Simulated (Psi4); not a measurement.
# InH2SO (SMILES [OH][In][SH]) at UB3LYP/def2-SVP (core potential, sweep point 2)

Aim: the vertical doublet–quartet gap of InH2SO at UB3LYP/def2-SVP (core potential, sweep point 2), from 2 runs. 

Program for the calculation: Psi4 1.11.

**1. The molecule**

InH2SO has 5 atoms, charge 0, and is taken as a doublet. As SMILES, `[OH][In][SH]`. The shape comes from GFN2-xTB, which is rough for such elements, and wasn't checked as a minimum. This is one conformer, not always the lowest.

Bond lengths: O1–In2 1.995 Å, In2–S3 2.571 Å, O1–H4 0.953 Å, S3–H5 1.323 Å. Angles: O1–In2–S3 98.9°, In2–O1–H4 135.0°, In2–S3–H5 85.5°.

**2. The energy at UB3LYP/def2-SVP (core potential, sweep point 2)**

The input, h2inos.dat:

```
memory 1600 MB

molecule m {
  0 2
  O      0.25488626     2.37736995     0.67996125
  In    -1.04292095    -0.79965651     2.24159313
  S     -0.27807320    -3.83011581    -1.47791701
  H      0.52815955     4.06083247     1.25680015
  H      0.53796723    -1.80844900    -2.70045643
  units bohr
  symmetry c1
}

set globals {
  reference            uks
  puream               true
  scf_type             pk
  dft_radial_points    99
  dft_spherical_points 590
  maxiter              100
}

energy('b3lyp/def2-SVP')
print_variables()
```

Run with:

```
$ psi4 -i h2inos.dat -o h2inos.out -n 1
```

h2inos.out:

```text
[...]
    !!!  WARNING: ECP capability is in beta. Please check occupations closely.  !!!
[...]
  Running in c1 symmetry.
[...]
  Nuclear repulsion =  155.516773465981373
[...]
  Multiplicity = 2
[...]
  Nalpha       = 24
  Nbeta        = 23
[...]
    Number of basis functions: 68
[...]
   @UKS iter   1:  -664.34319895083843   -9.54543e-01   1.26192e-02 ADIIS/DIIS
[...]
   @UKS iter  11:  -664.66695877698805   -1.48966e-08   5.94256e-07 DIIS
[...]
   @S^2 Observed:                7.557102150E-01
[...]
    Orbital Energies [Eh]
    ---------------------
    Alpha Occupied:
       1A    -88.828640     2A    -19.113420     3A     -7.922775
       4A     -5.891820     5A     -5.889502     6A     -5.882253
       7A     -4.677438     8A     -3.082875     9A     -3.079652
      10A     -3.075859    11A     -0.943113    12A     -0.774406
      13A     -0.769053    14A     -0.767122    15A     -0.766231
      16A     -0.762863    17A     -0.698537    18A     -0.477254
      19A     -0.389824    20A     -0.342150    21A     -0.311749
      22A     -0.296712    23A     -0.246127    24A     -0.228349
    Alpha Virtual:
      25A     -0.053143    26A      0.000250    27A      0.011523
[...]
  @UKS Final Energy:  -664.66695877698805
   => Energetics <=
    Nuclear Repulsion Energy =            155.5167734659813732
    One-Electron Energy =               -1300.5369872059495719
    Two-Electron Energy =                 522.2577871845995787
    DFT Exchange-Correlation Energy =     -41.9045322216192702
    Empirical Dispersion Energy =           0.0000000000000000
    VV10 Nonlocal Energy =                  0.0000000000000000
    Total Energy =                       -664.6669587769880536
[...]
 Multipole Moments:
 ------------------------------------------------------------------------------------
     Multipole            Electronic (a.u.)      Nuclear  (a.u.)        Total (a.u.)
 ------------------------------------------------------------------------------------
 L = 1.  Multiply by 2.5417464519 to convert [e a0] to [Debye]
 Dipole X            :        -12.1423202           11.9790515           -0.1632687
 Dipole Y            :          7.8474992           -7.1928537            0.6546455
 Dipole Z            :         36.0945302          -35.2119131            0.8826171
 Magnitude           :                                                    1.1109592
[...]
```

It took 9 s on 1 thread of Intel Xeon 6975P-C (Granite Rapids), shared host; peak memory 0.7 GiB.

**3. The quartet at the same level**

The input, h2inos.in:

```
memory 1600 MB

molecule molecule1 {
  0 4
  O      0.25488626     2.37736995     0.67996125
  In    -1.04292095    -0.79965651     2.24159313
  S     -0.27807320    -3.83011581    -1.47791701
  H      0.52815955     4.06083247     1.25680015
  H      0.53796723    -1.80844900    -2.70045643
  units bohr
  symmetry c1
}

set basis def2-SVP
set reference uks
set puream true
set scf_type pk
set dft_radial_points 99
set dft_spherical_points 590
set maxiter 100

result, w = energy('b3lyp', return_wfn=True)
```

Run with:

```
$ psi4 h2inos.in h2inos.out -n 1
```

h2inos.out:

```text
[...]
    !!!  WARNING: ECP capability is in beta. Please check occupations closely.  !!!
[...]
  Running in c1 symmetry.
[...]
  Nuclear repulsion =  155.516773465981373
[...]
  Multiplicity = 4
[...]
  Nalpha       = 25
  Nbeta        = 22
[...]
    Number of basis functions: 68
[...]
   @UKS iter   1:  -664.16186216657252   -7.73206e-01   1.27232e-02 ADIIS/DIIS
[...]
   @UKS iter  13:  -664.50894608800104   -9.87250e-08   9.28515e-07 DIIS
[...]
   @S^2 Observed:                3.756054150E+00
[...]
    Orbital Energies [Eh]
    ---------------------
    Alpha Occupied:
       1A    -88.924072     2A    -19.135364     3A     -8.018193
       4A     -5.989951     5A     -5.982925     6A     -5.979352
       7A     -4.656255     8A     -3.061960     9A     -3.057800
      10A     -3.054776    11A     -0.964152    12A     -0.800883
      13A     -0.750676    14A     -0.747385    15A     -0.745749
      16A     -0.742646    17A     -0.740909    18A     -0.491524
      19A     -0.460322    20A     -0.374258    21A     -0.359892
      22A     -0.339354    23A     -0.328903    24A     -0.239297
      25A     -0.098629
    Alpha Virtual:
[...]
  @UKS Final Energy:  -664.50894608800104
   => Energetics <=
    Nuclear Repulsion Energy =            155.5167734659813732
    One-Electron Energy =               -1299.2433742846874338
    Two-Electron Energy =                 521.0721914898224441
    DFT Exchange-Correlation Energy =     -41.8545367591173658
    Empirical Dispersion Energy =           0.0000000000000000
    VV10 Nonlocal Energy =                  0.0000000000000000
    Total Energy =                       -664.5089460880010392
[...]
 Multipole Moments:
 ------------------------------------------------------------------------------------
     Multipole            Electronic (a.u.)      Nuclear  (a.u.)        Total (a.u.)
 ------------------------------------------------------------------------------------
 L = 1.  Multiply by 2.5417464519 to convert [e a0] to [Debye]
 Dipole X            :        -11.7446717           11.9790515            0.2343799
 Dipole Y            :          7.1013429           -7.1928537           -0.0915109
 Dipole Z            :         34.5946894          -35.2119131           -0.6172237
 Magnitude           :                                                    0.6665383
[...]
```

Run time: 10 s. Hardware: 1 thread of Intel Xeon 6975P-C (Granite Rapids), shared host; peak memory 0.69 GiB.

**4. Results**

Level: UB3LYP/def2-SVP (core potential, sweep point 2).

| quantity | value |
| --- | --- |
| doublet: total energy | -664.66696 Eh |
| doublet: dipole moment | 2.82 D |
| doublet: HOMO energy (highest over α and β) | -6.21 eV |
| doublet: LUMO energy (lowest over α and β) | -4.14 eV |
| doublet: ⟨S²⟩ | 0.756 |
| quartet: total energy | -664.50895 Eh |
| quartet: dipole moment | 1.69 D |
| quartet: HOMO energy (highest over α and β) | -2.68 eV |
| quartet: ⟨S²⟩ | 3.756 |
| vertical energy of the quartet above the doublet | 4.300 eV |

**Reading.** At this shape the quartet lies 4.30 eV (415 kJ/mol) above the doublet.
